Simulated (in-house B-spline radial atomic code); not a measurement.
# Og¹⁰⁵⁺: symmetry-violating constants of one valence electron

How strongly does Og¹⁰⁵⁺ (core [Ne] 3s2) respond to a weak charge, an electron EDM and a larger nucleus? Each constant is a sum over states, at Dirac-Hartree-Fock, with RPA, and on Brueckner orbitals.

The numbers are computed with an in-house B-spline radial atomic code, version 1 (Dirac-Hartree-Fock, RPA and Brueckner orbitals, sums over states, B-spline basis), except any that are marked as measured or tabulated.

## (1) Starting point

| Property | Result |
| --- | --- |
| element | oganesson (Z = 118) |
| charge | +105 |
| closed core | [Ne] 3s2 |
| nucleus | mass number 295, rms radius 6.135 fm |
| note | configuration taken from the isoelectronic series |

## (2) The run

The run's settings:

```ini
basis_form = 2
Z = 118
core_configuration = [Ne] 3s2
rms_radius = 6.1351936736526005
mass_number = 295
speed_of_light = 137.035999084
box_radius = 0.66
lmax = 6
intervals = 51
virtual_cutoff = 27848.0
```

On the command line:

```bash
$ python run_mb.py task.json out
```

task.json holds these settings.

Main fields of the result record, rounded:

```text
{
  "status": "converged",
  "levels_used [hartree]": {
    "4s1/2": [-446.8904, -446.9378],
    "5s1/2": [-273.3466, -273.3611],
    "6s1/2": [-179.1149, -179.1231],
    "3p1/2": [-841.124, -841.1393],
    "4p1/2": [-441.7569, -441.7976],
    "5p1/2": [-270.8988, -270.9161],
    "3p3/2": [-687.5424, -687.583],
    "4p3/2": [-380.3688, -380.3896],
    "5p3/2": [-240.379, -240.389],
    "3d3/2": [-672.2643, -672.6727],
    "4d3/2": [-374.6153, -374.6494],
    "5d3/2": [-237.645, -237.6577],
    "3d5/2": [-646.3248, -646.3948],
    "4d5/2": [-363.5137, -363.5342],
    "5d5/2": [-231.8896, -231.8987]
  },
  "lowest_core_excitation [hartree]": 10.2162
}
```

Wall time 11 s (1 thread of Arm Neoverse N1, shared host); peak memory 0.18 GiB.

Valence levels (eV):

```csv
state,DHF,Brueckner,shift
4s1/2,-12160.5,-12161.8,-1.29
5s1/2,-7438.14,-7438.53,-0.396
6s1/2,-4873.97,-4874.19,-0.222
3p1/2,-22888.1,-22888.6,-0.416
4p1/2,-12020.8,-12021.9,-1.11
5p1/2,-7371.53,-7372.00,-0.473
3p3/2,-18709.0,-18710.1,-1.10
4p3/2,-10350.4,-10350.9,-0.566
5p3/2,-6541.05,-6541.32,-0.274
```

## (3) Weak-charge mixing

The record's fields for this part:

```text
{
  "pnc": [
    ["5s1/2", "4s1/2", 0.43506, 0.44377, 0.44558],
    ["3d3/2", "4s1/2", 0.7167, 0.74966, 0.7459],
    ["4p1/2", "3p1/2", 0.13806, 0.34431, 0.32909],
    ["3p3/2", "3p1/2", 1.1599, 1.82, 1.7554],
    ["6s1/2", "4s1/2", 0.47928, 0.48976, 0.49216]
  ]
}
```

Size of E1 per unit weak charge (10⁻¹¹ e bohr):

```csv
pair of states,DHF,RPA,Brueckner + RPA
5s1/2 – 4s1/2,0.4351,0.4438,0.4456
3d3/2 – 4s1/2,0.7167,0.7497,0.7459
4p1/2 – 3p1/2,0.1381,0.3443,0.3291
3p3/2 – 3p1/2,1.160,1.820,1.755
6s1/2 – 4s1/2,0.4793,0.4898,0.4922
```

## (4) Electron EDM and scalar-pseudoscalar coupling

From the result record:

```text
{
  "edm": [
    ["4s1/2", 3844.6, 4928.8, 4921.6, -37.641, -48.189, -48.119],
    ["5s1/2", 6569.1, 8054.6, 8063.4, -64.491, -78.951, -79.038],
    ["3p1/2", -1317.5, -5656.0, -5472.0, 12.82, 55.031, 53.241],
    ["4p1/2", -3893.2, -4994.9, -4987.8, 38.12, 48.837, 48.767]
  ]
}
```

Enhancement factor of the electron EDM:

```csv
state,DHF,RPA,Brueckner + RPA
4s1/2,3845,4929,4922
5s1/2,6569,8055,8063
3p1/2,-1318,-5656,-5472
4p1/2,-3893,-4995,-4988
```

## (5) Response to the nuclear radius

The record's fields for this part:

```text
{
  "field_shift [state, GHz/fm^2 (three levels)]": [
    ["4s1/2", 269490.0, 265230.0, 265130.0],
    ["5s1/2", 131190.0, 128940.0, 128910.0],
    ["3p1/2", 208390.0, 178490.0, 178610.0],
    ["4p1/2", 84713.0, 73394.0, 73431.0],
    ["3p3/2", 1.4308, -15860.0, -15862.0],
    ["4p3/2", 0.64932, -5297.8, -5299.2],
    ["3d3/2", 0.029017, -13547.0, -13549.0],
    ["4d3/2", 0.017846, -4759.4, -4758.0],
    ["3d5/2", 5.1919e-07, -10885.0, -10886.0],
    ["4d5/2", 3.3938e-07, -3787.1, -3787.5]
  ]
}
```

Field-shift constants (GHz/fm²):

```csv
state,DHF,RPA,Brueckner + RPA
4s1/2,269490,265230,265130
5s1/2,131190,128940,128910
3p1/2,208390,178490,178610
4p1/2,84713,73394,73431
3p3/2,1.431,-15860,-15862
4p3/2,0.6493,-5298,-5299
3d3/2,0.02902,-13547,-13549
4d3/2,0.01785,-4759,-4758
```

## (6) What came out

| quantity | value |
| --- | --- |
| E1 (5s1/2 – 4s1/2) per unit weak charge | 0.4456 × 10⁻¹¹ e bohr |
| EDM enhancement, 4s1/2 | 4922 |
| atomic EDM per C_SP and nucleon, 4s1/2 | -48.12 × 10⁻²⁰ e cm |
| field shift, 4s1/2 | 265130 GHz/fm² |

In words: The 5s1/2 – 4s1/2 amplitude changes by +2.0 % from DHF to RPA and by +0.41 % more on Brueckner orbitals. The EDM enhancement of 4s1/2 is 4922, so in that state the EDM exceeds the electron's own. It is not the lowest valence state computed (3p1/2). These effects come from s and p1/2 electrons at the nucleus and grow steeply with Z. 3p3/2 has no density at the nucleus, so its DHF field shift is near zero; the RPA value, -15860 GHz/fm², comes from the core's response and has the opposite sign to that of the s states. Breit, QED, the neutron skin and higher orders are left out.
